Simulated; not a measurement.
# Caesium, hcp: HSE06 at the PBE geometry

Aim: see what exact exchange does to the levels, and what it costs. Spin polarisation is left out. The cell comes from an earlier PBE relaxation. Exact exchange is dear, so the k-mesh is coarse, and PBE is run on the same mesh for comparison.

Program: the unnamed code. Level of theory: DFT, plane waves (420 eV) with PBE-made PAW files, scalar-relativistic; functionals as named at each step. These are calculated values, not measurements.

### Step 1. The system as given

It takes space group P6_3/mmc (No. 194, hexagonal). Conventional cell: a = 5.481 Å, b = 5.481 Å, c = 8.982 Å, α = 90.00°, β = 90.00°, γ = 120.00°.

Structure file:

```
Cs
1.0
     5.48089    0.00000    0.00000
    -2.74044    4.74659    0.00000
     0.00000    0.00000    8.98200
Cs
2
Direct
  0.33333 0.66667 0.25000
  0.66667 0.33333 0.75000
```

### Step 2. PBE, coarse mesh

The run with PBE.

File input.yaml:

```yaml
crystal:
  lattice:
    - [5.4808893093, 0.0, 0.0]
    - [-2.7404446546, 4.7465893771, 0.0]
    - [0.0, 0.0, 8.9819980757]
  atoms:
    - { symbol: Cs, position: [0.3333333333, 0.6666666667, 0.25] }
    - { symbol: Cs, position: [0.6666666667, 0.3333333333, 0.75] }
hamiltonian:
  xc: pbe
  pseudopotentials:
    kind: paw
    paw:
      Cs: "pseudopotentials/Cs.paw"
basis:
  ecutwfc: 420
  fft_grid_basis: typed
kpoints:
  mp_grid: { grid: [4, 4, 2], shift: [0, 0, 0] }
magnetization:
  spin_polarized: false
scf:
  occupations: { method: fermi_dirac, width: 0.1 }
```

On the command line:

```sh
> dft run input.yaml --threads 4 --pin off --max-ram 8192MiB --backend cpu --events-out ev --progress --plain --runs-dir out
```

Log:

```text
Warning: RAYON_NUM_THREADS=4 ignored (pool sized by the plan → 4); use --threads N
Engine: dft, aarch64-unknown-linux-gnu
Pseudopotentials: kind: paw
Pseudopotential: Cs, paw, valence charge 9, recommended cutoff 420 eV (normal), <dir>
Functional definition: PBE
  parameter kappa = 0.804
  parameter beta = 0.06672455060314922
  exchange = pbe_x(kappa = kappa, mu = beta*pi^2/3)
  correlation = pbe_c(beta = beta)
Crystal: 2 atoms, lattice volume = 233.671 Å³
Basis set: ecut = 420 eV, 4561 PW (Γ)
Bands: 13, of which v1, the nominal top of the filled ones, is band 9 counted from 1 (8 counted from 0)
Symmetry: 24 space group operations
Space group: P63/mmc (ITA 194), of the structure as read, at distance tolerance 6.2e-5 Å
k-points: 8 of 32
Non-local potential: Cs, projectors of the file, l = 0: 3, l = 1: 2, l = 2: 2, l = 3: 2
PAW form: soft (Blöchl's): semilocal exchange-correlation on the pseudo side does not see the compensation charge
PAW one-centre angular grid: Cs, 194 points (default); XC on 64 Gauss nodes
Initial density: superposition of atomic densities (neutral atoms: chi_scale 0, normalization atom), corrected by the library's trained network
Initial wavefunctions: pseudopotential atomic-orbital guess
Functional: x = pbe(κ = 0.804, μ = 0.2195149727645171), c = pbe(β = 0.06672455060314922)
SCF iter   1: F=—  HF=-11341.569585 eV  |F-HF|=—  |Δ(HF+E_count)|=         —  Δρ=3.22e-4  dr2=3.11e-4  ethr=1.77e-3  ⟨swp⟩=6.8  Hψ=680  notcnv=0
preconditioner: auto → Kerker (q_TF=auto, 1.780 Å⁻¹)  [metal: Δε(μ)=0.190 eV  Ē_g=1.696 eV  σ=0.100 eV  W_gap=0.42  n_scr=22 (ndim 8)  ℏωp=3.4 eV  f_vac=0.000  D(μ)=2.62/eV (n_scr^D=10)]
SCF iter   2: F=—  HF=-11341.569626 eV  |F-HF|=—  |Δ(HF+E_count)|=   4.12e-5  Δρ=1.54e-4  dr2=1.11e-4  ethr=1.73e-6  ⟨swp⟩=3.0  Hψ=290  notcnv=0
SCF iter   3: F=—  HF=-11341.569702 eV  |F-HF|=—  |Δ(HF+E_count)|=   7.60e-5  Δρ=5.82e-5  dr2=3.14e-5  ethr=6.19e-7  ⟨swp⟩=2.9  Hψ=190  notcnv=0
SCF iter   4: F=—  HF=-11341.569764 eV  |F-HF|=—  |Δ(HF+E_count)|=   6.16e-5  Δρ=2.52e-5  dr2=5.25e-6  ethr=1.75e-7  ⟨swp⟩=2.1  Hψ=135  notcnv=0
SCF iter   5: F=—  HF=-11341.569766 eV  |F-HF|=—  |Δ(HF+E_count)|=   1.78e-6  Δρ=1.07e-5  dr2=1.40e-7  ethr=2.92e-8  ⟨swp⟩=2.4  Hψ=156  notcnv=0
SCF iter   6: F=-11341.569766 eV  HF=-11341.569766 eV  |F-HF|=7.69e-9  |Δ(HF+E_count)|=   2.37e-7  Δρ=2.02e-6  dr2=1.07e-8  ethr=5.56e-10  ⟨swp⟩=2.4  Hψ=215  notcnv=0
SCF 1 converged in 6 iterations: F = -11341.569766 eV  dr2 = 1.07e-8
SCF converged after 6 iterations
Free energy (F): -11341.569766 eV
Harris-Foulkes:  -11341.569766 eV  (|F-HF|=7.69e-9)
Internal energy: -11341.483291 eV  (E = F + TS)
E sigma→0 (E₀):  -11341.526528 eV
Entropy (-TS):   -0.086475 eV (-43.237 meV/atom)
Fermi energy:    2.192662 eV
--- Per-component energies (eV) ---
  E_band       = -185.463636
  E_kinetic    = 281.475392
  E_local      = -793.480067  (includes V_loc(G=0)·N_el)
  E_nonlocal   = 60.436717
  E_hartree    = 278.383812
  E_xc         = -345.706010
  E_vxc        = -249.022109  (∫ρ·V_xc dr)
  E_paw        = -10133.516898  (= ΣΔE_a)
  E_vpaw       = -41.639157  (= ΣTr[D̂ρ^β])
  E_aug_tail   = -0.000003  (compensation charges beyond the density's cutoff)
  E_ewald      = -689.076234
  E_smearing   = -0.086475  (= −TS)
  E_closure    = -0.000000  (closes the sum)
  Σ components = -11341.569766   (vs F -11341.569766, Δ=0.00e0)
```

It took 0.86 s on 4 threads of Arm Neoverse V2, shared host; peak memory 0.41 GiB.

### Step 3. HSE06, coarse mesh

The run with HSE06.

Edit input.yaml of step 2 so:

```diff
@@ -9,3 +9,3 @@
 hamiltonian:
-  xc: pbe
+  xc: hse06
   pseudopotentials:
@@ -23 +23,6 @@
   occupations: { method: fermi_dirac, width: 0.1 }
+output:
+  write_density: true
+  write_potential: true
+  elf: true
+  volumetric_format: npy
```

On the command line:

```sh
> dft run input.yaml --threads 4 --pin off --max-ram 8192MiB --backend cpu --events-out ev --progress --plain --runs-dir out
```

Log:

```text
Warning: RAYON_NUM_THREADS=4 ignored (pool sized by the plan → 4); use --threads N
[... 3 set-up lines as earlier in the session ...]
Functional definition: HSE06
  parameter a = 0.25
  parameter omega = 0.11/bohr
  exchange = pbe_x - a*pbe_x_sr(omega) + a*exact_x_sr(omega)
  correlation = pbe_c
Crystal: 2 atoms, lattice volume = 233.671 Å³
Basis set: ecut = 420 eV, 4561 PW (Γ)
Bands: 13, of which v1, the nominal top of the filled ones, is band 9 counted from 1 (8 counted from 0)
[... 2 set-up lines as earlier in the session ...]
k-points: 8 of 32
[... 2 set-up lines as earlier in the session ...]
PAW frozen core: Cs, regenerated for the run's functional, and the local potential with it (the file was generated under x = pbe(κ = 0.804, μ = 0.2195149727645171), c = pbe(β = 0.06672455060314922))
PAW one-centre angular grid: Cs, 194 points (default); XC on 96 Gauss nodes
[... 2 set-up lines as earlier in the session ...]
Functional: x = pbe(κ = 0.804, μ = 0.2195149727645171), c = pbe(β = 0.06672455060314922), warm-up for x = pbe(κ = 0.804, μ = 0.2195149727645171) + 0.25 (exact − pbe) at short range (hse, ω = 0.20786987370883472 Å⁻¹), c = pbe(β = 0.06672455060314922); HSE06 as pw.x's `hse` composes it (authors' and Libxc's form: `xc: wpbeh`)
SCF iter   1: F=—  HF=-11341.568896 eV  |F-HF|=—  |Δ(HF+E_count)|=         —  Δρ=4.57e-4  dr2=6.89e-4  ethr=1.77e-3  ⟨swp⟩=16.9  Hψ=681  notcnv=0
preconditioner: auto → Kerker (q_TF=auto, 1.780 Å⁻¹)  [metal: Δε(μ)=0.189 eV  Ē_g=1.697 eV  σ=0.100 eV  W_gap=0.42  n_scr=22 (ndim 8)  ℏωp=3.4 eV  f_vac=0.000  D(μ)=2.62/eV (n_scr^D=10)]
SCF iter   2: F=—  HF=-11341.569807 eV  |F-HF|=—  |Δ(HF+E_count)|=   9.10e-4  Δρ=2.51e-4  dr2=2.52e-4  ethr=3.83e-6  ⟨swp⟩=7.2  Hψ=449  notcnv=0  defer=1
SCF iter   3: F=—  HF=-11341.569813 eV  |F-HF|=—  |Δ(HF+E_count)|=   6.09e-6  Δρ=6.12e-5  dr2=2.93e-5  ethr=1.40e-6  ⟨swp⟩=3.1  Hψ=266  notcnv=0
SCF iter   4: F=—  HF=-11341.569819 eV  |F-HF|=—  |Δ(HF+E_count)|=   6.38e-6  Δρ=2.46e-5  dr2=5.10e-6  ethr=1.63e-7  ⟨swp⟩=4.6  Hψ=232  notcnv=0
iter 5 solved again at ethr=1.86e-9 eV; its pass at ethr=2.83e-8 eV (dr2=3.35e-7 eV) is discarded
SCF iter   5: F=—  HF=-11341.569821 eV  |F-HF|=—  |Δ(HF+E_count)|=   1.54e-6  Δρ=7.44e-6  dr2=3.83e-7  ethr=1.86e-9  ⟨swp⟩=5.2  Hψ=582  notcnv=0
eigensolver tolerance schedule calibrated: the retry pair's looser diagonalisation under-reported the residual by θ = 0.13 (0.11/decade); ethr = c·dr2/N_el runs at the constant in force after the calibration composes with the one it found (an armed cap, an earlier calibration), c = 8.9e-2
SCF iter   6: F=—  HF=-11341.569821 eV  |F-HF|=—  |Δ(HF+E_count)|=   2.50e-7  Δρ=2.10e-6  dr2=2.80e-8  ethr=1.86e-9  ⟨swp⟩=3.5  Hψ=220  notcnv=0
SCF iter   7: F=—  HF=-11341.569821 eV  |F-HF|=—  |Δ(HF+E_count)|=   1.43e-8  Δρ=7.28e-7  dr2=2.71e-9  ethr=1.38e-10  ⟨swp⟩=5.9  Hψ=295  notcnv=0
SCF iter   8: F=-11341.569821 eV  HF=-11341.569821 eV  |F-HF|=1.73e-10  |Δ(HF+E_count)|=   2.01e-9  Δρ=1.89e-7  dr2=1.39e-10  ethr=1.33e-11  ⟨swp⟩=5.1  Hψ=256  notcnv=0
SCF 1 converged in 8 iterations: F = -11341.569821 eV  dr2 = 1.39e-10
Initial density: handed on by an earlier stage of this run
Initial wavefunctions: those handed on with the density
Functional: x = pbe(κ = 0.804, μ = 0.2195149727645171) + 0.25 (exact − pbe) at short range (hse, ω = 0.20786987370883472 Å⁻¹), c = pbe(β = 0.06672455060314922); HSE06 as pw.x's `hse` composes it (authors' and Libxc's form: `xc: wpbeh`)
Exchange kernel: α = 0.2500, screened, ω = 0.2079 Å⁻¹, Wigner–Seitz truncation, v(0) = 1044.8541 eV·Å³, q-mesh 4×4×2, nearest image of the exchange supercell L = 17.96 Å, pair-density grid 24×24×36, without the augmentation charges, whose exchange is taken in its separable form by FFT convolution over the k-point mesh (sized by the pseudopotential files, 32×32×64 at the most), smooth part of the exact exchange by density-matrix convolution
Frozen-core exchange: fock
iter 1 solved again at ethr=1.64e-6 eV; its pass at ethr=1.00e-1 eV (dr2=3.32e-4 eV) is discarded
SCF iter   1: F=—  HF=-11351.433504 eV  |F-HF|=—  |Δ(HF+E_count)|=         —  Δρ=7.20e-4  dr2=4.73e-4  ethr=1.64e-6  ⟨swp⟩=10.0  Hψ=676  notcnv=0
preconditioner: auto → Kerker (q_TF=auto, 1.780 Å⁻¹)  [metal: Δε(μ)=0.204 eV  Ē_g=1.940 eV  σ=0.100 eV  W_gap=0.43  n_scr=22 (ndim 8)  ℏωp=3.4 eV  f_vac=0.000  D(μ)=2.30/eV (n_scr^D=8)]
SCF iter   2: F=—  HF=-11351.433677 eV  |F-HF|=—  |Δ(HF+E_count)|=   1.73e-4  Δρ=3.94e-4  dr2=1.90e-4  ethr=1.64e-6  ⟨swp⟩=2.0  Hψ=190  notcnv=0
SCF iter   3: F=—  HF=-11351.433791 eV  |F-HF|=—  |Δ(HF+E_count)|=   1.14e-4  Δρ=3.72e-5  dr2=6.81e-5  ethr=7.25e-7  ⟨swp⟩=4.1  Hψ=227  notcnv=0
SCF iter   4: F=—  HF=-11351.434907 eV  |F-HF|=—  |Δ(HF+E_count)|=   1.12e-3  Δρ=4.45e-5  dr2=5.13e-6  ethr=2.89e-8  ⟨swp⟩=9.9  Hψ=496  notcnv=0
SCF iter   5: F=-11351.434908 eV  HF=-11351.434908 eV  |F-HF|=6.60e-8  |Δ(HF+E_count)|=   1.84e-6  Δρ=7.68e-6  dr2=6.86e-7  ethr=2.40e-8  ⟨swp⟩=3.0  Hψ=212  notcnv=0
SCF 2 stopped early in 5 iterations: F = -11351.434908 eV  dr2 = 6.86e-7
hybrid outer 1: dexx = +1.368e-3 eV, tail = 1.04e-5 eV
Exchange kernel: α = 0.2500, screened, ω = 0.2079 Å⁻¹, Wigner–Seitz truncation, v(0) = 1044.8541 eV·Å³, q-mesh 4×4×2, nearest image of the exchange supercell L = 17.96 Å, pair-density grid 24×24×36, without the augmentation charges, whose exchange is taken in its separable form by FFT convolution over the k-point mesh (sized by the pseudopotential files, 32×32×64 at the most), smooth part of the exact exchange by density-matrix convolution
Frozen-core exchange: fock
SCF iter   1: F=—  HF=-11351.435083 eV  |F-HF|=—  |Δ(HF+E_count)|=         —  Δρ=1.43e-5  dr2=4.77e-7  ethr=2.88e-7  ⟨swp⟩=6.9  Hψ=322  notcnv=0
preconditioner: auto → Kerker (q_TF=auto, 1.780 Å⁻¹)  [metal: Δε(μ)=0.197 eV  Ē_g=1.943 eV  σ=0.100 eV  W_gap=0.42  n_scr=22 (ndim 8)  ℏωp=3.4 eV  f_vac=0.000  D(μ)=2.30/eV (n_scr^D=8)]
SCF iter   2: F=—  HF=-11351.435083 eV  |F-HF|=—  |Δ(HF+E_count)|=   1.15e-7  Δρ=4.62e-6  dr2=1.80e-7  ethr=2.25e-9  ⟨swp⟩=5.1  Hψ=249  notcnv=0
SCF iter   3: F=-11351.435083 eV  HF=-11351.435083 eV  |F-HF|=1.07e-8  |Δ(HF+E_count)|=   1.06e-8  Δρ=2.76e-6  dr2=5.68e-8  ethr=8.00e-10  ⟨swp⟩=3.2  Hψ=271  notcnv=0
SCF 3 converged in 3 iterations: F = -11351.435083 eV  dr2 = 5.68e-8
hybrid outer 2: dexx = +3.602e-7 eV, tail = 1.24e-7 eV, Δε = 6.56e-4 eV (about 7.55e-5 eV left of the loop's levels)
hybrid SCF converged: 2 outer / 8 inner (+8 warm-up), last move |dexx| = 3.60e-7 eV, tail = 1.24e-7 eV
Stability not checked: this state was not tested for a lower state beside it, because the functional holds exact exchange (a hybrid, or Hartree-Fock), whose exchange loop this test does not read (fock_operator; see scf.lower_state_search)
Free energy (F): -11351.435084 eV
Frozen-core exchange: fock
Harris-Foulkes:  -11351.435084 eV  (|F-HF|=1.07e-8)
Internal energy: -11351.358495 eV  (E = F + TS)
E sigma→0 (E₀):  -11351.396790 eV
Entropy (-TS):   -0.076589 eV (-38.294 meV/atom)
Fermi energy:    2.270815 eV
--- Per-component energies (eV) ---
  E_band       = -206.911983
  E_kinetic    = 281.373154
  E_local      = -793.143305  (includes V_loc(G=0)·N_el)
  E_nonlocal   = 60.647465
  E_hartree    = 278.204267
  E_xc         = -277.472247
  E_vxc        = -200.257078  (∫ρ·V_xc dr)
  E_exx        = -31.028614  (= α·E_x^exact, valence–valence)
  E_paw        = -10180.547377  (= ΣΔE_a)
  E_vpaw       = -49.880805  (= ΣTr[D̂ρ^β])
  E_aug_tail   = -0.000003  (compensation charges beyond the density's cutoff)
  E_ewald      = -689.076234
  E_core_change = -0.315601  (= ΣΔE_core)
  E_smearing   = -0.076589  (= −TS)
  E_closure    = -0.000000  (closes the sum)
  Σ components = -11351.435084   (vs F -11351.435084, Δ=1.82e-12)
--- Band table (eV; the first three rows and the last of 8) ---
  k-point 0: bands = ["-23.7738", "-23.7677", "-9.6557", "-9.5422", "-9.5422", "-9.5243", "-9.5243", "-9.5218", "0.2819", "2.2395", "2.9605", "4.9156", "4.9156"]
  k-point 1: bands = ["-23.7707", "-23.7707", "-9.5904", "-9.5904", "-9.5333", "-9.5333", "-9.5333", "-9.5333", "0.9834", "0.9834", "4.0568", "4.0568", "4.9331"]
  k-point 2: bands = ["-23.7709", "-23.7664", "-9.6308", "-9.5944", "-9.5773", "-9.5577", "-9.5333", "-9.5318", "0.9127", "2.8392", "3.0084", "3.8294", "4.4258"]
  k-point 7: bands = ["-23.7665", "-23.7665", "-9.6352", "-9.6352", "-9.5847", "-9.5847", "-9.5489", "-9.5489", "2.4367", "2.4367", "3.4851", "3.4851", "3.8491"]
```

Wall time 10 s (4 threads of Arm Neoverse V2, shared host); peak memory 2.5 GiB.

Density in the ac plane at y = 0.333 (fractional), which holds Cs.

Ten even steps from ' ' (0.01 e/Å³) to '@' (1.14 e/Å³):
```
                            
                ........    
              ::++####==..  
            ..**@@##%%@@==  
            ::##%%  --@@++..
            ..**@@##%%@@==  
              ::++####==..  
                ......      
                            
                            
                            
                            
                            
                            
                            
                            
                            
                            
                            
                            
```
Columns run along a and rows up along c, over one cell in 14 and 20 even steps from the bottom left corner. Atoms in the plane (fractional): Cs at (0.67, 0.75).

ELF in the same plane.

Ten even steps from '0' (0.01) to '9' (0.89):
```
12332000111000
01321003677520
00210048999972
00110179946995
10100289600896
00110179845995
00210048999972
01321003687520
12332000011000
22222210000011
10001123222322
00000013455420
00110001455310
02331001354200
12442000344200
02331001354200
00110001455310
00000013455420
10001123222322
22222210000011
```
Columns run along a and rows up along c, over one cell in 14 and 20 even steps from the bottom left corner. Atoms in the plane (fractional): Cs at (0.67, 0.75).

Both are smooth PAW fields of the valence electrons: close to the nuclei they are not physical.

### Step 4. Side by side

| functional | gap on the mesh | Fermi energy (eV) | SCF cycles | exchange loops | CPU time |
| --- | --- | --- | --- | --- | --- |
| PBE | none (levels filled in part) | 2.193 | 6 | - | 1.6 s |
| HSE06 | none (levels filled in part) | 2.271 | 16 | 2 | 34 s |

### Step 5. Summary of results

| quantity | value |
| --- | --- |
| PBE: gap | none (levels filled in part) |
| HSE06: gap | none (levels filled in part) |
| HSE06: SCF cycles, exchange loops | 16, 2 |
| HSE06: CPU time over that of PBE | 21 |
| HSE06: relative to bcc | -9 meV/atom |

What this shows: Both PBE and HSE06 leave levels filled in part. The hybrid took 21 times as much CPU time as PBE on the same settings. The exchange operator of HSE06 was renewed in 2 outer loops. The dense-mesh value adds -2.1 meV/atom, the change that PBE shows between the coarse mesh and its own dense run (not shown). Under HSE06 it lies 9 meV/atom below bcc (computed apart in the same way); on such meshes a few tens of meV are uncertain for metals. The total energies in the logs cannot be compared from one functional to another.
